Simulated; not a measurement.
# SrReTe3: a trial structure relaxed, part 2 of 2

Where does this trial cell of SrReTe3 go when cell and atoms are let free?

DFT PBE, scalar-relativistic, plane waves, PAW.

### 4 Spin check on a coarse mesh

File input.yaml:

```yaml
crystal:
  lattice:
    - [5.3742536171, 0.0, 0.0]
    - [0.0, 5.3742536171, 0.0]
    - [0.0, 0.0, 5.3742536171]
  atoms:
    - { symbol: Sr, position: [0.5, 0.5, 0.5] }
    - { symbol: Re, position: [0.0, 0.0, 0.0], spin: 1.0 }
    - { symbol: Te, position: [0.5, 0.0, 0.0] }
    - { symbol: Te, position: [0.0, 0.5, 0.0] }
    - { symbol: Te, position: [0.0, 0.0, 0.5] }
basis:
  ecutwfc: 420
kpoints:
  mp_grid: { grid: [4, 4, 4] }
hamiltonian:
  xc: pbe
scf:
  occupations: { method: gaussian, width: 0.1 }
  lower_state_search: "off"
output:
  forces: true
  stress: true
  eigenvalues: true
  populations: true
magnetization:
  spin_polarized: true
```

Command:

```bash
$ dft run input.yaml --threads 1 --pin off --max-ram 2048MiB --backend cpu --events-out ev --progress --plain --runs-dir out
```

Output, shortened:

```text
[...]
SCF converged after 16 iterations
Magnetization: 3.0004 μB (38.0002 up, 34.9998 down)
Absolute magnetization: 3.0564 μB (∫|ρ↑−ρ↓|, with the PAW one-centre terms)
Spin contamination: 0.0644 ħ² per cell (⟨S²⟩ above its minimum at these occupations)
Per-site moments (μB) at R_I (Å): [(0.07897046309119457, 1.5675706102929432), (1.868338358470775, 1.1084398085268752), (0.07323310745158147, 1.1084398085268752), (0.07323310745158129, 1.1084398085268752), (0.0732331074515816, 1.1084398085268752)]
Free energy (F): -35352.154922 eV
[...]
E sigma→0 (E₀):  -35352.143912 eV
Entropy (-TS):   -0.022020 eV (-4.404 meV/atom)
Fermi energy:    9.903420 eV
[...]
--- Forces (eV/Å), atoms counted from 1 ---
  atom   1  Sr     0.00000000    -0.00000000     0.00000000
  atom   2  Re    -0.00000000     0.00000000     0.00000000
  atom   3  Te    -0.00000000    -0.00000000    -0.00000000
  atom   4  Te     0.00000000     0.00000000    -0.00000000
  atom   5  Te     0.00000000    -0.00000000     0.00000000
[...]
--- Stress (GPa, compression-positive) ---
        2.333430      -0.000000       0.000000
       -0.000000       2.333430       0.000000
        0.000000       0.000000       2.333430
  P = ⅓ Tr σ = 2.3334 GPa (23.334 kbar)
--- Band table (eV; the first three rows and the last of 20) ---
[...]
--- Löwdin populations: 5 sites ---
  site symbol       q [e]    m [muB]
     0     Sr      8.4258     0.0668
     1     Re     14.7713     2.2888
     2     Te     16.4255     0.1774
     3     Te     16.4255     0.1774
     4     Te     16.4255     0.1774
  spilling = 0.007208 (of n_electrons = 73.000000)
```

Run time: 12 s. Hardware: 1 thread of Arm Neoverse V2, shared host; peak memory 0.46 GiB.

By site:

```csv
atom,moment in the atom's sphere (μB),Löwdin electrons
Sr1,0.08,8.43
Re2,1.87,14.77
Te3,0.07,16.43
Te4,0.07,16.43
Te5,0.07,16.43
```

The Löwdin counts miss 0.53 of the 73 electrons, which the atomic orbitals do not span, so they are no charges.

The same cell is solved with trial moments on Re. The largest site moment that stays is 1.87 μB and the cell's total 3.00 μB. The workflow keeps spin only above 0.25 μB on a site, so spin is kept from here on.

### 5 Full relaxation

The end of the coarse run is made exact in the group found at a tolerance of 0.06 Å and reduced to its primitive cell.

File input.yaml:

```yaml
crystal:
  lattice:
    - [5.3742536171, 0.0, 0.0]
    - [0.0, 5.3742536171, 0.0]
    - [0.0, 0.0, 5.3742536171]
  atoms:
    - { symbol: Sr, position: [0.5, 0.5, 0.5] }
    - { symbol: Re, position: [0.0, 0.0, 0.0], spin: 2.06 }
    - { symbol: Te, position: [0.5, 0.0, 0.0] }
    - { symbol: Te, position: [0.0, 0.5, 0.0] }
    - { symbol: Te, position: [0.0, 0.0, 0.5] }
basis:
  ecutwfc: 420
kpoints:
  mp_grid: { grid: [8, 8, 8] }
hamiltonian:
  xc: pbe
scf:
  occupations: { method: gaussian, width: 0.1 }
output:
  forces: true
  stress: true
  eigenvalues: true
  populations: true
magnetization:
  spin_polarized: true
relax:
  adjacent_minimum: "off"
  f_tol: 0.01
  max_steps: 80
  cell: { stress_tol: 0.05 }
```

Command:

```bash
$ dft run input.yaml --threads 1 --pin off --max-ram 2048MiB --backend cpu --events-out ev --progress --plain --runs-dir out
```

Output:

```text
Warning: RAYON_NUM_THREADS=1 ignored (pool sized by the plan → 1); use --threads N
[... 10 set-up lines as earlier in the session ...]
Crystal: 5 atoms, lattice volume = 155.222 Å³
Basis set: ecut = 420 eV, 2969 PW (Γ), exchange–correlation on 72×72×72 points (8 copies of the dense FFT grid, shifted against one another)
Bands: 46, of which v1, the nominal top of the filled ones, is band 37 counted from 1 (36 counted from 0)
[... 1 set-up line as earlier in the session ...]
Space group: Pm-3m (ITA 221), of the structure as read, at distance tolerance 5.4e-5 Å
Magnetic group: BNS 221.92 (UNI 1594), of the structure as read, at distance tolerance 5.4e-5 Å
k-points: 35 of 512
[... 7 set-up lines as earlier in the session ...]
Initial density: superposition of atomic densities (chi_scale 0.1, normalization cell, long waves kept (reshape's long-wave potential 0.00 eV rms))
Starting moments: Σ|m| = 2.06 μB on 1 of 5 sites
[... 2 set-up lines as earlier in the session ...]
iter 1 solved again at ethr=2.68e-3 eV; its pass at ethr=3.10e-3 eV (dr2=1.96e0 eV) is discarded
SCF iter   1: F=—  HF=-35352.604645 eV  |F-HF|=—  |Δ(HF+E_count)|=         —  Δρ=1.58e-2 (↑1.58e-2 ↓1.32e-2)  dr2=2.06e0  dr2_m=3.41e-2  M=2.254 μB ∫|m|=2.301 μB  β_m=0.30  ethr=2.68e-3  ⟨swp⟩=1.0  Hψ=18316  notcnv=0
Mixer restart at iter 1: flushing history
preconditioner: auto → Kerker (q_TF=auto, 2.406 Å⁻¹)  [metal: Δε(μ)=0.010 eV  Ē_g=6.896 eV  σ=0.100 eV  W_gap=0.05  n_scr=32 (ndim 8)  ℏωp=15.5 eV  f_vac=0.000  D(μ)=5.06/eV (n_scr^D=32)]
spin=Collinear: Kerker preconditioning applied to the charge; magnetization (m = ρ↑ − ρ↓) channel mixes plain (no charge-response kernel on spin).
SCF iter   2: F=—  HF=-35352.250063 eV  |F-HF|=—  |Δ(HF+E_count)|=   3.55e-1  Δρ=1.06e-2 (↑1.06e-2 ↓9.30e-3)  dr2=9.52e-1  dr2_m=1.81e-2  M=2.292 μB ∫|m|=2.344 μB  β_m=0.59  ethr=2.68e-3  ⟨swp⟩=2.1  Hψ=3731  notcnv=0
SCF iter   3: F=—  HF=-35352.079581 eV  |F-HF|=—  |Δ(HF+E_count)|=   1.70e-1  Δρ=3.84e-3 (↑3.84e-3 ↓3.07e-3)  dr2=1.27e-1  dr2_m=2.89e-3  M=2.477 μB ∫|m|=2.540 μB  β_m=0.79  ethr=1.30e-3  ⟨swp⟩=3.4  Hψ=5651  notcnv=0  defer=56
SCF iter   4: F=—  HF=-35352.133623 eV  |F-HF|=—  |Δ(HF+E_count)|=         —  Δρ=2.33e-3 (↑1.62e-3 ↓2.33e-3)  dr2=2.41e-2  dr2_m=1.71e-3  M=2.719 μB ∫|m|=2.773 μB  β_m=0.79  ethr=1.74e-4  ⟨swp⟩=3.0  Hψ=6901  notcnv=0  defer=211
Mixer restart at iter 4: flushing history
SCF iter   5: F=—  HF=-35352.144055 eV  |F-HF|=—  |Δ(HF+E_count)|=   1.04e-2  Δρ=8.82e-4 (↑6.13e-4 ↓8.82e-4)  dr2=1.89e-3  dr2_m=5.32e-4  M=2.753 μB ∫|m|=2.809 μB  β_m=0.84  ethr=3.30e-5  ⟨swp⟩=2.0  Hψ=6118  notcnv=0  defer=206
SCF iter   6: F=—  HF=-35352.144210 eV  |F-HF|=—  |Δ(HF+E_count)|=         —  Δρ=3.88e-4 (↑3.88e-4 ↓2.75e-4)  dr2=3.10e-4  dr2_m=1.10e-4  M=2.781 μB ∫|m|=2.838 μB  β_m=0.84  ethr=2.59e-6  ⟨swp⟩=2.5  Hψ=6122  notcnv=0  defer=206
Mixer restart at iter 6: flushing history
SCF iter   7: F=—  HF=-35352.144380 eV  |F-HF|=—  |Δ(HF+E_count)|=   1.69e-4  Δρ=1.90e-4 (↑1.90e-4 ↓1.15e-4)  dr2=1.34e-4  dr2_m=1.98e-5  M=2.791 μB ∫|m|=2.848 μB  β_m=0.92  ethr=4.25e-7  ⟨swp⟩=2.0  Hψ=4937  notcnv=0  defer=206
SCF iter   8: F=—  HF=-35352.144428 eV  |F-HF|=—  |Δ(HF+E_count)|=   4.81e-5  Δρ=5.16e-5 (↑5.16e-5 ↓4.41e-5)  dr2=2.65e-5  dr2_m=3.83e-7  M=2.798 μB ∫|m|=2.855 μB  β_m=0.96  ethr=1.84e-7  ⟨swp⟩=2.0  Hψ=5063  notcnv=0  defer=206
SCF iter   9: F=—  HF=-35352.144436 eV  |F-HF|=—  |Δ(HF+E_count)|=   7.91e-6  Δρ=2.61e-5 (↑2.61e-5 ↓2.50e-5)  dr2=6.82e-6  dr2_m=6.71e-8  M=2.799 μB ∫|m|=2.856 μB  β_m=0.98  ethr=3.63e-8  ⟨swp⟩=2.5  Hψ=5429  notcnv=0  defer=206
SCF iter  10: F=—  HF=-35352.144439 eV  |F-HF|=—  |Δ(HF+E_count)|=   3.11e-6  Δρ=1.32e-5 (↑1.09e-5 ↓1.32e-5)  dr2=1.62e-6  dr2_m=1.82e-8  M=2.798 μB ∫|m|=2.856 μB  β_m=0.99  ethr=9.34e-9  ⟨swp⟩=2.0  Hψ=5386  notcnv=0  defer=206
SCF iter  11: F=—  HF=-35352.144439 eV  |F-HF|=—  |Δ(HF+E_count)|=   2.55e-7  Δρ=5.17e-6 (↑4.27e-6 ↓5.17e-6)  dr2=3.58e-7  dr2_m=3.34e-9  M=2.798 μB ∫|m|=2.856 μB  β_m=0.99  ethr=2.22e-9  ⟨swp⟩=2.0  Hψ=4182  notcnv=0  defer=206
SCF iter  12: F=—  HF=-35352.144439 eV  |F-HF|=—  |Δ(HF+E_count)|=   1.46e-7  Δρ=1.43e-6 (↑1.43e-6 ↓1.06e-6)  dr2=2.58e-8  dr2_m=1.56e-10  M=2.798 μB ∫|m|=2.856 μB  β_m=1.00  ethr=4.90e-10  ⟨swp⟩=2.0  Hψ=4038  notcnv=0  defer=206
SCF iter  13: F=-35352.144439 eV  HF=-35352.144439 eV  |F-HF|=2.38e-8  |Δ(HF+E_count)|=   4.90e-9  Δρ=1.29e-6 (↑1.29e-6 ↓1.24e-6)  dr2=2.61e-8  dr2_m=7.86e-11  M=2.798 μB ∫|m|=2.856 μB  ethr=3.54e-11  ⟨swp⟩=9.4  Hψ=13177  notcnv=0
SCF 1 converged in 13 iterations: F = -35352.144439 eV  dr2 = 2.61e-8
relax step   1: F+E_penalty+E_count = -35352.14443934 eV  Δ(F+E_penalty+E_count) = +0.000e0 eV  max|allowed force component| = 4.102e-29 eV/Å  Δτ_max = 0.0000 Å  P = +1.742 GPa  Ω = 155.222 Å³  (13 SCF iters, dr2 threshold 1.00e-7 eV, accepted)
[... 22 lines left out ...]
relax step   2: F+E_penalty+E_count = -35352.16454883 eV  Δ(F+E_penalty+E_count) = -2.011e-2 eV  max|allowed force component| = 1.788e-30 eV/Å  Δτ_max = 0.0000 Å  P = -0.613 GPa  Ω = 161.925 Å³  energy of the carried Pulay correction = -1.219e-3 eV  (11 SCF iters, dr2 threshold 5.00e-7 eV, accepted)
[... 12 lines left out ...]
relax step   3: F+E_penalty+E_count = -35352.16861972 eV  Δ(F+E_penalty+E_count) = -4.071e-3 eV  max|allowed force component| = 7.336e-30 eV/Å  Δτ_max = 0.0000 Å  P = -0.045 GPa  Ω = 160.125 Å³  energy of the carried Pulay correction = -8.967e-4 eV  (7 SCF iters, dr2 threshold 5.00e-7 eV, accepted)
[... 15 lines left out ...]
relax step   4: F+E_penalty+E_count = -35352.16951718 eV  Δ(F+E_penalty+E_count) = -8.975e-4 eV  max|allowed force component| = 4.851e-30 eV/Å  Δτ_max = 0.0000 Å  P = -0.047 GPa  Ω = 160.125 Å³  stress off target by 4.69e-2 GPa  SCF on the basis re-selected at this cell (its energy is not comparable with the rows above)  (8 SCF iters)
basis re-selected at this cell: Δ(F+E_penalty+E_count) = -8.975e-4 eV, ΔP = -0.001 GPa vs the last step (what re-selecting the basis moved, of the pressure what is left beyond the Pulay correction that the steps carried, after the strain that the cell walked since its last selection, with what the two solves' SCF thresholds leave and, on support functions, any second-order correction that the steps lacked; it is no measure of the basis error at this ecutwfc). The dense FFT grid was sized anew with the basis: this SCF ran on 40×40×40 points, the steps before it on 36×36×36, so part of this shift can come from that change (see relax.cell in the input reference). This SCF's stress stands 4.69e-2 GPa from its target on what of the cell is left free (relax.cell.stress_tol is 5.00e-2 GPa) and its largest allowed force component is 4.85e-30 eV/Å (relax.f_tol is 1.00e-2 eV/Å): within both
SCF converged after 8 iterations
Magnetization: 2.8580 μB (37.9290 up, 35.0710 down)
Absolute magnetization: 2.9313 μB (∫|ρ↑−ρ↓|, with the PAW one-centre terms)
Spin contamination: 0.0446 ħ² per cell (⟨S²⟩ above its minimum at these occupations)
Per-site moments (μB) at R_I (Å): [(0.07220249447424132, 1.5839018511946321), (1.7189567000283423, 1.1199877397136504), (0.0897990916126622, 1.1199877397136504), (0.08979909161266181, 1.1199877397136504), (0.08979909161266192, 1.1199877397136504)]
Free energy (F): -35352.169517 eV
Harris-Foulkes:  -35352.169517 eV  (|F-HF|=2.18e-11)
Internal energy: -35352.144226 eV  (E = F + TS)
E sigma→0 (E₀):  -35352.156872 eV
Entropy (-TS):   -0.025291 eV (-5.058 meV/atom)
Fermi energy:    9.497985 eV
--- Per-component energies (eV) ---
  E_band       = -1120.448023
  E_kinetic    = 1324.046738
  E_local      = -6670.344715  (includes V_loc(G=0)·N_el)
  E_nonlocal   = -675.494777
  E_hartree    = 3501.564088
  E_xc         = -946.978443
  E_vxc        = -774.691750  (∫ρ·V_xc dr)
  E_paw        = -25343.251951  (= ΣΔE_a)
  E_vpaw       = -1327.091037  (= ΣTr[D̂ρ^β])
  E_aug_tail   = -0.000639  (compensation charges beyond the density's cutoff)
  E_ewald      = -6541.684526
  E_smearing   = -0.025291  (= −TS)
  E_closure    = 0.000000  (closes the sum)
  Σ components = -35352.169517   (vs F -35352.169517, Δ=0.00e0)
--- Forces (eV/Å), atoms counted from 1 ---
  atom   1  Sr     0.00000000    -0.00000000     0.00000000
  atom   2  Re    -0.00000000    -0.00000000    -0.00000000
  atom   3  Te    -0.00000000    -0.00000000     0.00000000
  atom   4  Te     0.00000000    -0.00000000     0.00000000
  atom   5  Te    -0.00000000     0.00000000     0.00000000
  max |Σ_I F_I| component: 7.30e-30 eV/Å
--- Stress (GPa, compression-positive) ---
       -0.046890       0.000000       0.000000
        0.000000      -0.046890       0.000000
        0.000000       0.000000      -0.046890
  P = ⅓ Tr σ = -0.0469 GPa (-0.469 kbar)
--- Band table (eV; the first three rows and the last of 70) ---
  k-point 0 ↑: bands = ["-70.9147", "-32.9927", "-32.9927", "-32.9927", "-27.1609", "-27.1570", "-27.1570", "-27.1148", "-27.1148", "-27.1148", "-27.1035", "-27.1035", "-27.1035", "-27.0695", "-27.0695", "-27.0695", "-27.0676", "-27.0676", "-27.0625", "-27.0026", "-8.9417", "-8.9417", "-8.9417", "-2.9103", "-1.2223", "-1.2223", "5.3956", "5.3956", "5.3956", "7.2933", "7.2933", "7.2933", "8.2213", "8.2213", "8.2213", "8.8588", "8.8588", "9.1479", "9.1479", "9.1479", "9.3982", "11.5091", "11.5091", "12.1262", "12.3794", "12.3794"]
[... 3 lines left out ...]
--- Relaxed structure (3 steps of the walk, 3 accepted, 1 SCFs on fresh bases) ---
  F+E_penalty+E_count = -35352.16951718 eV   max|allowed force component| = 4.851e-30 eV/Å   (the final SCF, on the basis selected at the relaxed cell)
  cell:  # Å, volume = 160.1246 Å³
    - [5.430243586490426, 8.9876730738071e-34, 1.283953296258157e-34]
    - [1.1555579666323415e-33, 5.430243586490426, 1.2839532962581572e-34]
    - [-3.851859888774472e-34, 1.2839532962581572e-34, 5.430243586490426]
  atoms:
    - { symbol: Sr, position: [0.5, 0.5, 0.5] }
    - { symbol: Re, position: [-5.733796970839234e-35, -7.883970834888772e-35, 6.689429799300689e-35] }
    - { symbol: Te, position: [0.5, 1.361776780571198e-34, -4.778164142352499e-36] }
    - { symbol: Te, position: [-1.1706502148770547e-34, 0.5, -5.255980556593992e-35] }
    - { symbol: Te, position: [-1.4095584219949375e-34, -2.8191168439908804e-34, 0.5] }
--- Löwdin populations: 5 sites ---
  site symbol       q [e]    m [muB]
     0     Sr      8.4187     0.0548
     1     Re     14.7951     2.0861
     2     Te     16.4275     0.2104
     3     Te     16.4275     0.2104
     4     Te     16.4275     0.2104
  spilling = 0.006900 (of n_electrons = 73.000000)
```

Wall time 2.1 min (1 thread of Arm Neoverse V2, shared host); peak memory 0.69 GiB.

Step by step:

| step | energy from step 1 (eV/cell) | largest force component (eV/Å) | pressure (GPa) | volume (Å³) |
| --- | --- | --- | --- | --- |
| 1 | 0.0000 | 0.0000 | 1.74 | 155.22 |
| 2 | -0.0201 | 0.0000 | -0.61 | 161.93 |
| 3 | -0.0242 | 0.0000 | -0.05 | 160.12 |
| 4 | -0.0251 | 0.0000 | -0.05 | 160.12 |

Step 1 is the start. Step 4 repeats the geometry before it on a plane-wave basis chosen anew for that cell, so its energy need not be comparable with the rows above.

|  | before | after | change |
| --- | --- | --- | --- |
| a (Å) | 5.374 | 5.430 | +1.0 % |
| b (Å) | 5.374 | 5.430 | +1.0 % |
| c (Å) | 5.374 | 5.430 | +1.0 % |
| volume (Å³/atom) | 31.04 | 32.02 | +3.2 % |
| shortest distance (Å) | 2.687 | 2.715 | +1.0 % |
| space group (0.01 Å) | Pm-3m | Pm-3m | same |

The run keeps the 48 symmetry operations of the start, so it could not have lowered the symmetry.

Per atom:

```csv
atom,moment in the atom's sphere (μB),Löwdin electrons
Sr1,0.07,8.42
Re2,1.72,14.80
Te3,0.09,16.43
Te4,0.09,16.43
Te5,0.09,16.43
```

The Löwdin counts miss 0.50 of the 73 electrons, which the atomic orbitals do not span, so they are no charges.

### 6 Outcome

This closing draws on all 2 parts. Changes of volume or cell count from the first structure of part 1.

| quantity | value |
| --- | --- |
| symmetry at the end (tolerance 0.05 Å) | space group Pm-3m (No. 221) |
| conventional cell | a = 5.430 Å, b = 5.430 Å, c = 5.430 Å, α = 90.00°, β = 90.00°, γ = 90.00° |
| volume | 32.02 Å³/atom |
| energy over the elements | 0.00 eV/atom |
| gap on the mesh | none (metal) |
| total moment | 2.86 μB/cell |

The space group Pm-3m (No. 221) is kept, and the volume per atom grows by 24.9 % from the first guess. The formation energy of this structure is too near zero to say whether it is bound against the elements. No finished test with a distortion of lower symmetry is shown, so the end may be a saddle point. The runs treat Re, Te without spin-orbit coupling. Other magnetic orders were not searched.
